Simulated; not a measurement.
**Ga2S: one candidate structure**

Where does Ga2S go from the start given, marcasite type (Pnnm, No. 58)?

Method: DFT PBE, scalar-relativistic, plane waves, PAW.

## (1) The system as given

Symmetry: Pnnm, No. 58, orthorhombic system. Conventional cell: a = 4.796 Å, b = 5.854 Å, c = 3.654 Å, α = 90.00°, β = 90.00°, γ = 90.00°. Ga (site symmetry m) is surrounded by 1 Ga at 2.39 Å and 3 S at 2.42 to 2.43 Å. S (site symmetry 2/m) has 6 Ga at 2.42 to 2.43 Å as nearest neighbours.

As a file:

```
CELL_PARAMETERS angstrom
4.79627 0.00000 0.00000
0.00000 5.85382 0.00000
0.00000 0.00000 3.65435
ATOMIC_POSITIONS crystal
Ga 0.20040 0.37870 0.00000
Ga 0.79960 0.62130 0.00000
Ga 0.70040 0.12130 0.50000
Ga 0.29960 0.87870 0.50000
S 0.00000 0.00000 0.00000
S 0.50000 0.50000 0.50000
```

## (2) A first look at the start

The input, input.yaml:

```yaml
crystal:
  lattice:
    - [4.7962747897, 0.0, 0.0]
    - [0.0, 5.8538163668, 0.0]
    - [0.0, 0.0, 3.6543457111]
  atoms:
    - { symbol: Ga, position: [0.2004, 0.3787, 0.0] }
    - { symbol: Ga, position: [0.7996, 0.6213, 0.0] }
    - { symbol: Ga, position: [0.7004, 0.1213, 0.5] }
    - { symbol: Ga, position: [0.2996, 0.8787, 0.5] }
    - { symbol: S, position: [0.0, 0.0, 0.0] }
    - { symbol: S, position: [0.5, 0.5, 0.5] }
basis:
  ecutwfc: 420
kpoints:
  mp_grid: { grid: [4, 4, 6] }
hamiltonian:
  xc: pbe
scf:
  occupations: { method: gaussian, width: 0.1 }
  lower_state_search: "off"
output:
  forces: true
  stress: true
  eigenvalues: true
```

The run is started by

```console
dft run input.yaml --threads 1 --pin off --max-ram 2560MiB --backend cpu --events-out ev --progress --plain --runs-dir out
```

The program printed, shortened:

```text
Warning: RAYON_NUM_THREADS=1 ignored (pool sized by the plan → 1); use --threads N
[...]
Pseudopotentials: kind: paw
Pseudopotential: Ga, paw, valence charge 13, recommended cutoff 420 eV (normal), Ga.paw
Pseudopotential: S, paw, valence charge 6, recommended cutoff 420 eV (normal), S.paw
Functional definition: PBE
[...]
Crystal: 6 atoms, lattice volume = 102.601 Å³
Basis set: ecut = 420 eV, 1983 PW (Γ), exchange–correlation on 72×80×50 points (8 copies of the dense FFT grid, shifted against one another)
Bands: 39, of which v1, the nominal top of the filled ones, is band 32 counted from 1 (31 counted from 0)
Symmetry: 8 space group operations
Space group: Pnnm (ITA 58), of the structure as read, at distance tolerance 4.7e-5 Å
k-points: 36 of 96
[...]
SCF iter   1: F=—  HF=-16934.975118 eV  |F-HF|=—  |Δ(HF+E_count)|=         —  Δρ=3.41e-3  dr2=2.00e-2  ethr=1.77e-3  ⟨swp⟩=5.9  Hψ=5207  notcnv=0
[...]
SCF iter   7: F=-16934.970384 eV  HF=-16934.970384 eV  |F-HF|=3.74e-9  |Δ(HF+E_count)|=   1.58e-7  Δρ=2.93e-6  dr2=1.09e-8  ethr=1.56e-10  ⟨swp⟩=5.7  Hψ=4856  notcnv=0
[...]
SCF converged after 7 iterations
Free energy (F): -16934.970384 eV
[...]
E sigma→0 (E₀):  -16934.966607 eV
Entropy (-TS):   -0.007554 eV (-1.259 meV/atom)
Fermi energy:    10.793535 eV
[...]
--- Forces (eV/Å), atoms counted from 1 ---
  atom   1  Ga    -0.01369222    -0.56569654     0.00000000
  atom   2  Ga     0.01369222     0.56569654     0.00000000
  atom   3  Ga    -0.01369222     0.56569654     0.00000000
  atom   4  Ga     0.01369222    -0.56569654    -0.00000000
  atom   5  S     -0.00000000    -0.00000000     0.00000000
  atom   6  S     -0.00000000     0.00000000     0.00000000
[...]
--- Stress (GPa, compression-positive) ---
       20.426995      -0.000000      -0.000000
       -0.000000      21.704854       0.000000
       -0.000000       0.000000      13.071531
  P = ⅓ Tr σ = 18.4011 GPa (184.011 kbar)
--- Band table (eV; the first three rows and the last of 36) ---
[...]
```

It took 6.6 s on 1 thread of Arm Neoverse V2, shared host; peak memory 0.4 GiB.

Read-out: pressure 18.4 GPa, largest force 0.57 eV/Å, gap on this mesh none (metal). Stress or forces are large, so a loose relaxation on a coarse mesh comes first.

## (3) Coarse relaxation

input.yaml: that of step 2 with these lines changed.

```diff
@@ -25 +25,6 @@
   eigenvalues: true
+relax:
+  adjacent_minimum: "off"
+  f_tol: 0.04
+  max_steps: 70
+  cell: { stress_tol: 0.4 }
```

The run is started by

```console
dft run input.yaml --threads 1 --pin off --max-ram 2560MiB --backend cpu --events-out ev --progress --plain --runs-dir out
```

The program printed:

```text
Warning: RAYON_NUM_THREADS=1 ignored (pool sized by the plan → 1); use --threads N
Engine: dft, aarch64-unknown-linux-gnu
[... 4 set-up lines as earlier in the session ...]
  parameter kappa = 0.804
  parameter beta = 0.06672455060314922
  exchange = pbe_x(kappa = kappa, mu = beta*pi^2/3)
  correlation = pbe_c(beta = beta)
Crystal: 6 atoms, lattice volume = 102.601 Å³
Basis set: ecut = 420 eV, 1983 PW (Γ), exchange–correlation on 72×80×50 points (8 copies of the dense FFT grid, shifted against one another)
Bands: 39, of which v1, the nominal top of the filled ones, is band 32 counted from 1 (31 counted from 0)
[... 2 set-up lines as earlier in the session ...]
k-points: 36 of 96
Non-local potential: Ga, projectors of the file, l = 0: 2, l = 1: 2, l = 2: 3, l = 3: 1
Non-local potential: S, projectors of the file, l = 0: 2, l = 1: 2, l = 2: 2
PAW form: soft (Blöchl's): semilocal exchange-correlation on the pseudo side does not see the compensation charge
PAW one-centre angular grid: Ga, 590 points (default); XC on 64 Gauss nodes
PAW one-centre angular grid: S, 110 points (default); XC on 64 Gauss nodes
Initial density: superposition of atomic densities (neutral atoms: chi_scale 0, normalization atom), corrected by the library's trained network
Initial wavefunctions: pseudopotential atomic-orbital guess
Functional: x = pbe(κ = 0.804, μ = 0.2195149727645171), c = pbe(β = 0.06672455060314922)
SCF iter   1: F=—  HF=-16934.975118 eV  |F-HF|=—  |Δ(HF+E_count)|=         —  Δρ=3.41e-3  dr2=2.00e-2  ethr=1.77e-3  ⟨swp⟩=5.9  Hψ=5207  notcnv=0
preconditioner: auto → Resta (q_TF=auto, 2.522 Å⁻¹)  ε∞=4.9  [insulator: Δε(μ)=0.168 eV  Ē_g=14.762 eV  σ=0.100 eV  W_gap=0.77  n_scr=32 (ndim 8)  ℏωp=29.3 eV  f_vac=0.000  D(μ)=1.46/eV (n_scr^D=4)  ε∞_Penn≈4.9]
SCF iter   2: F=—  HF=-16934.970792 eV  |F-HF|=—  |Δ(HF+E_count)|=   4.33e-3  Δρ=1.83e-3  dr2=5.16e-3  ethr=3.13e-5  ⟨swp⟩=1.8  Hψ=1934  notcnv=0
SCF iter   3: F=—  HF=-16934.970242 eV  |F-HF|=—  |Δ(HF+E_count)|=   5.50e-4  Δρ=3.76e-4  dr2=1.32e-4  ethr=8.06e-6  ⟨swp⟩=2.7  Hψ=2498  notcnv=0
SCF iter   4: F=—  HF=-16934.970290 eV  |F-HF|=—  |Δ(HF+E_count)|=   4.82e-5  Δρ=1.14e-4  dr2=1.14e-5  ethr=2.07e-7  ⟨swp⟩=2.1  Hψ=1811  notcnv=0
SCF iter   5: F=—  HF=-16934.970386 eV  |F-HF|=—  |Δ(HF+E_count)|=   9.62e-5  Δρ=6.64e-5  dr2=2.23e-6  ethr=1.78e-8  ⟨swp⟩=2.0  Hψ=2497  notcnv=0
SCF iter   6: F=—  HF=-16934.970383 eV  |F-HF|=—  |Δ(HF+E_count)|=   2.96e-6  Δρ=1.59e-5  dr2=2.21e-7  ethr=3.49e-9  ⟨swp⟩=2.0  Hψ=2497  notcnv=0
SCF iter   7: F=-16934.970384 eV  HF=-16934.970384 eV  |F-HF|=3.73e-9  |Δ(HF+E_count)|=   1.58e-7  Δρ=2.93e-6  dr2=1.09e-8  ethr=1.56e-10  ⟨swp⟩=8.2  Hψ=5566  notcnv=0
SCF 1 converged in 7 iterations: F = -16934.970384 eV  dr2 = 1.09e-8
relax step   1: F+E_penalty+E_count = -16934.97038358 eV  Δ(F+E_penalty+E_count) = +0.000e0 eV  max|allowed force component| = 5.657e-1 eV/Å  Δτ_max = 0.0000 Å  P = +18.401 GPa  Ω = 102.601 Å³  (7 SCF iters, dr2 threshold 1.00e-7 eV, accepted)
Crystal: 6 atoms, lattice volume = 113.349 Å³
Basis set: ecut = 420 eV, 2213 PW (Γ), exchange–correlation on 72×80×50 points (8 copies of the dense FFT grid, shifted against one another)
Initial density: handed on by an earlier stage of this run
Initial wavefunctions: those handed on with the density
iter 1 solved again at ethr=3.25e-5 eV; its pass at ethr=3.10e-3 eV (dr2=2.08e-2 eV) is discarded
SCF iter   1: F=—  HF=-16936.016104 eV  |F-HF|=—  |Δ(HF+E_count)|=         —  Δρ=4.24e-3  dr2=2.11e-2  ethr=3.25e-5  ⟨swp⟩=1.9  Hψ=8276  notcnv=0
preconditioner: auto → Kerker (q_TF=auto, 2.480 Å⁻¹)  [metal: Δε(μ)=0.065 eV  Ē_g=14.434 eV  σ=0.100 eV  W_gap=0.35  n_scr=32 (ndim 8)  ℏωp=27.9 eV  f_vac=0.000  D(μ)=2.60/eV (n_scr^D=14)]
SCF iter   2: F=—  HF=-16936.013050 eV  |F-HF|=—  |Δ(HF+E_count)|=   3.05e-3  Δρ=2.52e-3  dr2=8.29e-3  ethr=3.25e-5  ⟨swp⟩=1.0  Hψ=1404  notcnv=0
SCF iter   3: F=—  HF=-16936.011774 eV  |F-HF|=—  |Δ(HF+E_count)|=   1.28e-3  Δρ=4.83e-4  dr2=2.62e-4  ethr=1.30e-5  ⟨swp⟩=3.0  Hψ=2612  notcnv=0
SCF iter   4: F=—  HF=-16936.011797 eV  |F-HF|=—  |Δ(HF+E_count)|=   2.32e-5  Δρ=3.29e-4  dr2=1.05e-4  ethr=4.09e-7  ⟨swp⟩=2.0  Hψ=2554  notcnv=0
SCF iter   5: F=—  HF=-16936.011761 eV  |F-HF|=—  |Δ(HF+E_count)|=   3.55e-5  Δρ=9.11e-5  dr2=1.38e-5  ethr=1.64e-7  ⟨swp⟩=2.0  Hψ=2540  notcnv=0
SCF iter   6: F=—  HF=-16936.011764 eV  |F-HF|=—  |Δ(HF+E_count)|=   2.42e-6  Δρ=2.90e-5  dr2=1.20e-6  ethr=2.15e-8  ⟨swp⟩=3.0  Hψ=2587  notcnv=0
SCF iter   7: F=-16936.011764 eV  HF=-16936.011764 eV  |F-HF|=4.03e-8  |Δ(HF+E_count)|=   5.48e-7  Δρ=6.86e-6  dr2=7.25e-8  ethr=9.37e-10  ⟨swp⟩=6.6  Hψ=6344  notcnv=0
SCF 2 converged in 7 iterations: F = -16936.011764 eV  dr2 = 7.25e-8
relax step   2: F+E_penalty+E_count = -16936.01176431 eV  Δ(F+E_penalty+E_count) = -1.041e0 eV  max|allowed force component| = 3.141e-1 eV/Å  Δτ_max = 0.0375 Å  P = +8.778 GPa  Ω = 113.349 Å³  energy of the carried Pulay correction = -2.943e-3 eV  (7 SCF iters, dr2 threshold 6.00e-7 eV, accepted)
Crystal: 6 atoms, lattice volume = 121.776 Å³
Basis set: ecut = 420 eV, 2385 PW (Γ), exchange–correlation on 72×80×50 points (8 copies of the dense FFT grid, shifted against one another)
iter 1 solved again at ethr=3.20e-5 eV; its pass at ethr=3.10e-3 eV (dr2=2.05e-2 eV) is discarded
SCF iter   1: F=—  HF=-16936.487626 eV  |F-HF|=—  |Δ(HF+E_count)|=         —  Δρ=4.22e-3  dr2=2.08e-2  ethr=3.20e-5  ⟨swp⟩=1.6  Hψ=8272  notcnv=0
preconditioner: auto → Kerker (q_TF=auto, 2.451 Å⁻¹)  [metal: Δε(μ)=0.126 eV  Ē_g=14.193 eV  σ=0.100 eV  W_gap=0.47  n_scr=34 (ndim 8)  ℏωp=26.9 eV  f_vac=0.000  D(μ)=2.27/eV (n_scr^D=10)]
SCF iter   2: F=—  HF=-16936.484210 eV  |F-HF|=—  |Δ(HF+E_count)|=   3.42e-3  Δρ=2.37e-3  dr2=7.19e-3  ethr=3.20e-5  ⟨swp⟩=1.0  Hψ=1405  notcnv=0
SCF iter   3: F=—  HF=-16936.483221 eV  |F-HF|=—  |Δ(HF+E_count)|=   9.89e-4  Δρ=4.87e-4  dr2=3.36e-4  ethr=1.12e-5  ⟨swp⟩=3.0  Hψ=2593  notcnv=0
SCF iter   4: F=—  HF=-16936.483373 eV  |F-HF|=—  |Δ(HF+E_count)|=   1.53e-4  Δρ=2.11e-4  dr2=7.40e-5  ethr=5.25e-7  ⟨swp⟩=2.0  Hψ=2560  notcnv=0
SCF iter   5: F=—  HF=-16936.483339 eV  |F-HF|=—  |Δ(HF+E_count)|=   3.39e-5  Δρ=8.82e-5  dr2=1.13e-5  ethr=1.16e-7  ⟨swp⟩=2.0  Hψ=2559  notcnv=0
SCF iter   6: F=—  HF=-16936.483339 eV  |F-HF|=—  |Δ(HF+E_count)|=   4.04e-7  Δρ=4.20e-5  dr2=2.33e-6  ethr=1.76e-8  ⟨swp⟩=2.0  Hψ=2559  notcnv=0
SCF iter   7: F=-16936.483340 eV  HF=-16936.483340 eV  |F-HF|=4.31e-8  |Δ(HF+E_count)|=   9.46e-7  Δρ=1.29e-5  dr2=3.25e-7  ethr=9.37e-10  ⟨swp⟩=7.5  Hψ=6772  notcnv=0
SCF 3 converged in 7 iterations: F = -16936.483340 eV  dr2 = 3.25e-7
relax step   3: F+E_penalty+E_count = -16936.48333977 eV  Δ(F+E_penalty+E_count) = -4.716e-1 eV  max|allowed force component| = 7.828e-2 eV/Å  Δτ_max = 0.0499 Å  P = +3.738 GPa  Ω = 121.776 Å³  energy of the carried Pulay correction = -5.054e-3 eV  (7 SCF iters, dr2 threshold 6.00e-7 eV, accepted)
[... from here on, the SCF cycles and remarks between the steps are left out ...]
relax step   4: F+E_penalty+E_count = -16936.65639047 eV  Δ(F+E_penalty+E_count) = -1.731e-1 eV  max|allowed force component| = 5.461e-2 eV/Å  Δτ_max = 0.0484 Å  P = +0.797 GPa  Ω = 127.183 Å³  energy of the carried Pulay correction = -6.328e-3 eV  (6 SCF iters, dr2 threshold 6.00e-7 eV, accepted)
relax step   5: F+E_penalty+E_count = -16936.68045036 eV  Δ(F+E_penalty+E_count) = -2.406e-2 eV  max|allowed force component| = 8.191e-2 eV/Å  Δτ_max = 0.0338 Å  P = -0.293 GPa  Ω = 128.008 Å³  energy of the carried Pulay correction = -6.517e-3 eV  (6 SCF iters, dr2 threshold 6.00e-7 eV, accepted)
relax step   6: F+E_penalty+E_count = -16936.68684384 eV  Δ(F+E_penalty+E_count) = -6.393e-3 eV  max|allowed force component| = 4.066e-2 eV/Å  Δτ_max = 0.0177 Å  P = +0.058 GPa  Ω = 127.399 Å³  energy of the carried Pulay correction = -6.378e-3 eV  (5 SCF iters, dr2 threshold 5.03e-7 eV, accepted)
relax step   7: F+E_penalty+E_count = -16936.68921095 eV  Δ(F+E_penalty+E_count) = -2.367e-3 eV  max|allowed force component| = 7.059e-3 eV/Å  Δτ_max = 0.0147 Å  P = +0.144 GPa  Ω = 127.421 Å³  energy of the carried Pulay correction = -6.383e-3 eV  (5 SCF iters, dr2 threshold 1.03e-7 eV, accepted)
relax step   8: F+E_penalty+E_count = -16936.73368039 eV  Δ(F+E_penalty+E_count) = -4.447e-2 eV  max|allowed force component| = 9.235e-3 eV/Å  Δτ_max = 0.0000 Å  P = +0.761 GPa  Ω = 127.421 Å³  stress off target by 1.57e0 GPa  SCF on the basis re-selected at this cell (its energy is not comparable with the rows above)  (7 SCF iters)
relax step   9: F+E_penalty+E_count = -16936.74763592 eV  Δ(F+E_penalty+E_count) = -1.396e-2 eV  max|allowed force component| = 6.150e-3 eV/Å  Δτ_max = 0.0124 Å  P = +0.209 GPa  Ω = 129.753 Å³  energy of the carried Pulay correction = -4.716e-4 eV  (5 SCF iters, dr2 threshold 6.00e-7 eV, accepted)
relax step  10: F+E_penalty+E_count = -16936.74946556 eV  Δ(F+E_penalty+E_count) = -1.830e-3 eV  max|allowed force component| = 1.243e-2 eV/Å  Δτ_max = 0.0017 Å  P = +0.036 GPa  Ω = 130.370 Å³  energy of the carried Pulay correction = -6.000e-4 eV  (5 SCF iters, dr2 threshold 6.00e-7 eV, accepted)
iter 1 solved again at ethr=2.23e-7 eV; its pass at ethr=3.10e-3 eV (dr2=1.43e-4 eV) is discarded
SCF iter   1: F=—  HF=-16936.746150 eV  |F-HF|=—  |Δ(HF+E_count)|=         —  Δρ=5.02e-4  dr2=7.36e-6  ethr=2.23e-7  ⟨swp⟩=2.2  Hψ=8247  notcnv=0
preconditioner: auto → Resta (q_TF=auto, 2.423 Å⁻¹)  ε∞=4.5  [insulator: Δε(μ)=0.113 eV  Ē_g=13.997 eV  σ=0.100 eV  W_gap=0.56  n_scr=32 (ndim 8)  ℏωp=26.0 eV  f_vac=0.000  D(μ)=1.04/eV (n_scr^D=2)  ε∞_Penn≈4.5]
SCF iter   2: F=—  HF=-16936.749046 eV  |F-HF|=—  |Δ(HF+E_count)|=   2.90e-3  Δρ=2.55e-4  dr2=2.27e-6  ethr=1.15e-8  ⟨swp⟩=2.0  Hψ=2464  notcnv=0
SCF iter   3: F=—  HF=-16936.749945 eV  |F-HF|=—  |Δ(HF+E_count)|=   8.99e-4  Δρ=4.55e-5  dr2=1.66e-7  ethr=3.54e-9  ⟨swp⟩=2.0  Hψ=2471  notcnv=0
SCF iter   4: F=—  HF=-16936.749974 eV  |F-HF|=—  |Δ(HF+E_count)|=   2.85e-5  Δρ=4.52e-6  dr2=1.95e-8  ethr=2.59e-10  ⟨swp⟩=2.0  Hψ=2557  notcnv=0
SCF iter   5: F=—  HF=-16936.749974 eV  |F-HF|=—  |Δ(HF+E_count)|=   9.39e-8  Δρ=1.67e-6  dr2=6.10e-9  ethr=6.00e-12  ⟨swp⟩=4.3  Hψ=5115  notcnv=0
SCF iter   6: F=-16936.749974 eV  HF=-16936.749974 eV  |F-HF|=1.55e-9  |Δ(HF+E_count)|=   2.13e-9  Δρ=7.11e-7  dr2=1.01e-9  ethr=6.00e-12  ⟨swp⟩=3.9  Hψ=4190  notcnv=0
SCF 11 converged in 6 iterations: F = -16936.749974 eV  dr2 = 1.01e-9
relax step  11: F+E_penalty+E_count = -16936.74997371 eV  Δ(F+E_penalty+E_count) = -5.081e-4 eV  max|allowed force component| = 1.231e-2 eV/Å  Δτ_max = 0.0000 Å  P = +0.028 GPa  Ω = 130.370 Å³  stress off target by 1.01e-1 GPa  SCF on the basis re-selected at this cell (its energy is not comparable with the rows above)  (6 SCF iters)
basis re-selected at this cell: Δ(F+E_penalty+E_count) = -5.081e-4 eV, ΔP = -0.007 GPa vs the last step (what re-selecting the basis moved, of the pressure what is left beyond the Pulay correction that the steps carried, after the strain that the cell walked since its last selection, with what the two solves' SCF thresholds leave and, on support functions, any second-order correction that the steps lacked; it is no measure of the basis error at this ecutwfc). This SCF's stress stands 1.01e-1 GPa from its target on what of the cell is left free (relax.cell.stress_tol is 4.00e-1 GPa) and its largest allowed force component is 1.23e-2 eV/Å (relax.f_tol is 4.00e-2 eV/Å): within both
SCF converged after 6 iterations
Free energy (F): -16936.749974 eV
Harris-Foulkes:  -16936.749974 eV  (|F-HF|=1.55e-9)
Internal energy: -16936.744790 eV  (E = F + TS)
E sigma→0 (E₀):  -16936.747382 eV
Entropy (-TS):   -0.005184 eV (-0.864 meV/atom)
Fermi energy:    7.371769 eV
--- Per-component energies (eV) ---
  E_band       = -259.614436
  E_kinetic    = 667.157763
  E_local      = -8290.847618  (includes V_loc(G=0)·N_el)
  E_nonlocal   = 1745.826201
  E_hartree    = 3825.635988
  E_xc         = -469.619650
  E_vxc        = -404.142303  (∫ρ·V_xc dr)
  E_paw        = -9140.472276  (= ΣΔE_a)
  E_vpaw       = -1628.880998  (= ΣTr[D̂ρ^β])
  E_aug_tail   = -0.000473  (compensation charges beyond the density's cutoff)
  E_ewald      = -5274.424725
  E_smearing   = -0.005184  (= −TS)
  E_closure    = -0.000000  (closes the sum)
  Σ components = -16936.749974   (vs F -16936.749974, Δ=0.00e0)
--- Forces (eV/Å), atoms counted from 1 ---
  atom   1  Ga    -0.00051216     0.01230601     0.00000000
  atom   2  Ga     0.00051216    -0.01230601    -0.00000000
  atom   3  Ga    -0.00051216    -0.01230601     0.00000000
  atom   4  Ga     0.00051216     0.01230601    -0.00000000
  atom   5  S      0.00000000     0.00000000    -0.00000000
  atom   6  S      0.00000000     0.00000000     0.00000000
  max |Σ_I F_I| component: 1.08e-19 eV/Å
--- Stress (GPa, compression-positive) ---
        0.101194      -0.000000      -0.000000
       -0.000000      -0.100060      -0.000000
       -0.000000      -0.000000       0.084054
  P = ⅓ Tr σ = 0.0284 GPa (0.284 kbar)
--- Band table (eV; the first three rows and the last of 36) ---
  k-point 0: bands = ["-7.7443", "-7.7328", "-7.6033", "-7.5970", "-7.5868", "-7.5825", "-7.5630", "-7.5618", "-7.5556", "-7.5547", "-7.5536", "-7.5441", "-7.5392", "-7.5319", "-7.5300", "-7.4612", "-7.4610", "-7.4586", "-7.4376", "-7.4114", "-6.6597", "-6.0893", "-0.1813", "1.1064", "1.4701", "1.7553", "2.9851", "3.4681", "4.7017", "5.2299", "6.5824", "8.5587", "8.5665", "8.7213", "10.0886", "10.7266", "10.8746", "11.6699", "12.6785"]
  k-point 1: bands = ["-7.7494", "-7.7235", "-7.6250", "-7.6069", "-7.5986", "-7.5680", "-7.5675", "-7.5662", "-7.5608", "-7.5599", "-7.5576", "-7.5572", "-7.5471", "-7.5293", "-7.4899", "-7.4660", "-7.4646", "-7.4605", "-7.4291", "-7.4062", "-6.4463", "-5.9155", "0.1064", "1.3093", "1.3966", "1.5418", "3.1877", "3.5065", "3.9460", "4.6034", "7.1044", "8.1397", "8.3589", "8.7570", "9.6098", "10.3909", "10.6362", "11.1917", "11.6563"]
  k-point 2: bands = ["-7.7593", "-7.7249", "-7.6649", "-7.6277", "-7.5911", "-7.5856", "-7.5853", "-7.5813", "-7.5724", "-7.5639", "-7.5419", "-7.5381", "-7.5277", "-7.5134", "-7.4733", "-7.4712", "-7.4707", "-7.4601", "-7.4112", "-7.3971", "-5.9269", "-5.5596", "0.5566", "0.5805", "0.9444", "2.2193", "3.2904", "3.6147", "4.0746", "4.4523", "6.5444", "6.7908", "8.0470", "8.2670", "8.4018", "9.5111", "9.6535", "9.7097", "10.7088"]
  k-point 35: bands = ["-7.7703", "-7.7703", "-7.6513", "-7.6513", "-7.6003", "-7.6003", "-7.5703", "-7.5703", "-7.5685", "-7.5685", "-7.5239", "-7.5239", "-7.5177", "-7.5177", "-7.4798", "-7.4798", "-7.4607", "-7.4607", "-7.4055", "-7.4055", "-5.4047", "-5.4047", "0.7649", "0.7649", "1.1620", "1.1620", "2.4867", "2.4867", "4.5804", "4.5804", "6.3336", "6.3336", "7.9044", "7.9044", "8.7266", "8.7266", "11.1384", "11.1384", "12.8089"]
--- Relaxed structure (9 steps of the walk, 9 accepted, 2 SCFs on fresh bases) ---
  F+E_penalty+E_count = -16936.74997371 eV   max|allowed force component| = 1.231e-2 eV/Å   (the final SCF, on the basis selected at the relaxed cell)
  cell:  # Å, volume = 130.3699 Å³
    - [5.179388630791416, 2.7116950032457557e-32, 1.5785206544958524e-32]
    - [3.309602824646055e-32, 7.100079803652063, 5.947232333994495e-17]
    - [1.202695933107805e-32, 3.712662237904902e-17, 3.5451580620204513]
  atoms:
    - { symbol: Ga, position: [0.17912267262897383, 0.36618233614217677, -1.113096926024922e-18] }
    - { symbol: Ga, position: [0.820877327371026, 0.6338176638578232, 1.1130969260249236e-18] }
    - { symbol: Ga, position: [0.6791226726289741, 0.13381766385782318, 0.5] }
    - { symbol: Ga, position: [0.3208773273710262, 0.8661823361421769, 0.5] }
    - { symbol: S, position: [6.028023664331219e-20, 9.878020122708957e-20, 8.047653896289368e-36] }
    - { symbol: S, position: [0.5, 0.5000000000000001, 0.5] }
```

Run time: 97 s. Hardware: 1 thread of Arm Neoverse V2, shared host; peak memory 0.45 GiB.

Relaxation path:

```csv
step,energy from step 1 (eV/cell),largest force component (eV/Å),pressure (GPa),volume (Å³)
1,0.0000,0.5657,18.40,102.60
2,-1.0414,0.3141,8.78,113.35
3,-1.5130,0.0783,3.74,121.78
4,-1.6860,0.0546,0.80,127.18
5,-1.7101,0.0819,-0.29,128.01
6,-1.7165,0.0407,0.06,127.40
7,-1.7188,0.0071,0.14,127.42
8,-1.7633,0.0092,0.76,127.42
9,-1.7773,0.0062,0.21,129.75
10,-1.7791,0.0124,0.04,130.37
11,-1.7796,0.0123,0.03,130.37
```

Step 1 is the start. Steps 8, 11 each repeat the geometry before them on a plane-wave basis chosen anew, so the energy can jump there without any move.

|  | before | after | change |
| --- | --- | --- | --- |
| a (Å) | 4.796 | 5.179 | +8.0 % |
| b (Å) | 5.854 | 7.100 | +21.3 % |
| c (Å) | 3.654 | 3.545 | -3.0 % |
| volume (Å³/atom) | 17.10 | 21.73 | +27.1 % |
| shortest distance (Å) | 2.390 | 2.609 | +9.2 % |
| space group (0.01 Å) | Pnnm | Pnnm | same |

Forces and stress were held to the start's 8 operations: a distortion of lower symmetry was not tested.

(Continued in part 2 of 2.)
